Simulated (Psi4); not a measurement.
# KBr (SMILES [K][Br]) at MP2/def2-TZVPP

What is the vertical singlet–triplet gap of KBr at MP2/def2-TZVPP? 

The results are computed with Psi4 1.11.

3 further runs of the same task are left out: 3 set aside as unsound or not needed.

## (1) The system as given

KBr has 2 atoms, charge 0, and is taken as a singlet. As SMILES, `[K][Br]`. The shape is that of a PBE0-D4/def2-TZVP optimisation.

Bond lengths: K1–Br2 2.848 Å.

## (2) A single-point energy at MP2/def2-TZVPP

run.py reads:

```python
import numpy as np
from ase.calculators.psi4 import Psi4
from ase import Atoms

a = Atoms(['K', 'Br'], positions=[
    [1.227000, -0.459700, 0.613400],
    [-1.197500, 0.399500, -0.609300],
])
calc = Psi4(atoms=a, method='mp2', basis='def2-TZVPP', memory='1600MB', num_threads=1, charge=0, multiplicity=1, label='calc')
calc.psi4.set_options({'puream': True, 'e_convergence': 1e-09, 'd_convergence': 1e-08, 'scf_type': 'pk', 'num_frozen_docc': 14, 'mp2_type': 'conv'})
a.calc = calc

print(f'energy: {a.get_potential_energy():.6f} eV')
```

Started as:

```console
$ python run.py
```

calc.dat:

```text
[...]
  Running in c1 symmetry.
[...]
  Nuclear repulsion =  123.558984027660927
[...]
  Multiplicity = 1
[...]
  Nalpha       = 27
  Nbeta        = 27
[...]
    Number of basis functions: 81
[...]
   @RHF iter   1: -3171.35886996715999   -1.89558e+00   1.58806e-02 ADIIS/DIIS
[...]
   @RHF iter  10: -3171.66137426815021   -5.91172e-12   5.45490e-09 DIIS
[...]
    Orbital Energies [Eh]
    ---------------------
    Doubly Occupied:
       1A   -489.885187     2A   -133.540959     3A    -65.028273
       4A    -58.382658     5A    -58.382658     6A    -58.382620
       7A    -14.497997     8A    -11.527747     9A    -11.527747
      10A    -11.527545    11A     -9.701582    12A     -7.309667
      13A     -7.309438    14A     -7.309438    15A     -3.050365
      16A     -3.050276    17A     -3.050276    18A     -3.050159
      19A     -3.050159    20A     -1.758340    21A     -0.969185
      22A     -0.967176    23A     -0.967176    24A     -0.857376
      25A     -0.323126    26A     -0.311891    27A     -0.311891
[...]
  @RHF Final Energy: -3171.66137426815021
   => Energetics <=
    Nuclear Repulsion Energy =            123.5589840276609266
    One-Electron Energy =               -4658.3788954417041168
    Two-Electron Energy =                1363.1585371458929785
    Total Energy =                      -3171.6613742681502117
[...]
 Multipole Moments:
 ------------------------------------------------------------------------------------
     Multipole            Electronic (a.u.)      Nuclear  (a.u.)        Total (a.u.)
 ------------------------------------------------------------------------------------
 L = 1.  Multiply by 2.5417464519 to convert [e a0] to [Debye]
 Dipole X            :         -1.5473374            5.2748856            3.7275483
 Dipole Y            :          0.5483490           -1.8693264           -1.3209773
 Dipole Z            :         -0.7803379            2.6601785            1.8798405
 Magnitude           :                                                    4.3787438
[...]
	SCS-MP2 Total Energy (a.u.)        : -3172.07473096543936
	SOS-MP2 Total Energy (a.u.)        : -3172.03105610791727
	SCSN-MP2 Total Energy (a.u.)       : -3171.89197751586653
[...]
	SOS-PI-MP2 Total Energy (a.u.)     : -3172.09266974787852
[...]
	MP2 Total Energy (a.u.)            : -3172.10046704052229
[...]
```

The script printed:

```text
energy: -86317.250317 eV
```

It took 2.8 s on 1 thread of Intel Xeon 6975P-C (Granite Rapids), shared host; peak memory 0.4 GiB.

## (3) The triplet at the same level

run_ase.py reads:

```python
import numpy as np
from ase.calculators.psi4 import Psi4
from ase import Atoms

mol = Atoms(['K', 'Br'], positions=[
    [1.227000, -0.459700, 0.613400],
    [-1.197500, 0.399500, -0.609300],
])
calc = Psi4(atoms=mol, method='mp2', basis='def2-TZVPP', memory='1600MB', num_threads=1, charge=0, multiplicity=3, label='brk', reference='uhf')
calc.psi4.set_options({'puream': True, 'e_convergence': 1e-09, 'd_convergence': 1e-08, 'scf_type': 'pk', 'num_frozen_docc': 14, 'mp2_type': 'conv', 'maxiter': 200})
mol.calc = calc

print(f'energy: {mol.get_potential_energy():.6f} eV')
```

Started as:

```console
$ python run_ase.py
```

brk.dat:

```text
[...]
  Running in c1 symmetry.
[...]
  Nuclear repulsion =  123.558984027660927
[...]
  Multiplicity = 3
[...]
  Nalpha       = 28
  Nbeta        = 26
[...]
    Number of basis functions: 81
[...]
   @UHF iter   1: -3171.35994208550346   -1.89665e+00   1.40579e-02 DIIS/ADIIS
[...]
   @UHF iter  20: -3171.53053788327861   -2.72848e-12   2.52013e-09 DIIS
[...]
   @S^2 Observed:                2.008770313E+00
[...]
    Orbital Energies [Eh]
    ---------------------
    Alpha Occupied:
       1A   -490.101416     2A   -133.523873     3A    -65.242757
       4A    -58.603008     5A    -58.595460     6A    -58.595456
       7A    -14.482374     8A    -11.511127     9A    -11.511067
      10A    -11.511021    11A     -9.918801    12A     -7.542539
      13A     -7.519260    14A     -7.518987    15A     -3.276156
      16A     -3.270684    17A     -3.270620    18A     -3.254357
      19A     -3.254323    20A     -1.746743    21A     -1.099418
      22A     -0.953462    23A     -0.951200    24A     -0.950751
      25A     -0.567855    26A     -0.505869    27A     -0.498494
      28A     -0.134565
    Alpha Virtual:
[...]
  @UHF Final Energy: -3171.53053788327861
   => Energetics <=
    Nuclear Repulsion Energy =            123.5589840276609266
    One-Electron Energy =               -4651.3114225632371017
    Two-Electron Energy =                1356.2219006522977907
    Total Energy =                      -3171.5305378832786118
  UHF NO Occupations:
  HONO-2 :   26  A 1.9963043
  HONO-1 :   27  A 1.0000000
[...]
 Multipole Moments:
 ------------------------------------------------------------------------------------
     Multipole            Electronic (a.u.)      Nuclear  (a.u.)        Total (a.u.)
 ------------------------------------------------------------------------------------
 L = 1.  Multiply by 2.5417464519 to convert [e a0] to [Debye]
 Dipole X            :         -6.3999932            5.2748856           -1.1251075
 Dipole Y            :          2.2680447           -1.8693264            0.3987183
 Dipole Z            :         -3.2275817            2.6601785           -0.5674033
 Magnitude           :                                                    1.3216617
[...]
	SCS-MP2 Total Energy (a.u.)        : -3171.91661494942173
	SOS-MP2 Total Energy (a.u.)        : -3171.87577582408630
	SCSN-MP2 Total Energy (a.u.)       : -3171.74616846505023
[...]
	SOS-PI-MP2 Total Energy (a.u.)     : -3171.93331548088781
[...]
	MP2 Total Energy (a.u.)            : -3171.94075354329152
[...]
```

Standard output:

```text
energy: -86312.904291 eV
```

Wall time 3.9 s (1 thread of Intel Xeon 6975P-C (Granite Rapids), shared host); peak memory 0.4 GiB.

## (4) Results

At MP2/def2-TZVPP, 14 core orbitals frozen:

| quantity | value |
| --- | --- |
| singlet: total energy | -3172.10047 Eh |
| singlet: HOMO energy (Hartree–Fock orbitals) | -8.49 eV |
| singlet: LUMO energy (Hartree–Fock orbitals) | -0.25 eV |
| singlet: HOMO–LUMO gap (Hartree–Fock orbitals) | 8.24 eV |
| singlet: correlation energy (14 core orbitals frozen) | -439.1 mEh |
| triplet: total energy | -3171.94075 Eh |
| triplet: HOMO energy (Hartree–Fock orbitals) (highest over α and β) | -3.66 eV |
| triplet: LUMO energy (Hartree–Fock orbitals) (lowest over α and β) | -2.45 eV |
| triplet: correlation energy (14 core orbitals frozen) | -410.2 mEh |
| triplet: ⟨S²⟩ of the reference determinant | 2.009 |
| vertical energy of the triplet above the singlet | 4.346 eV |

What this shows: At this shape the triplet lies 4.35 eV (419 kJ/mol) above the singlet.
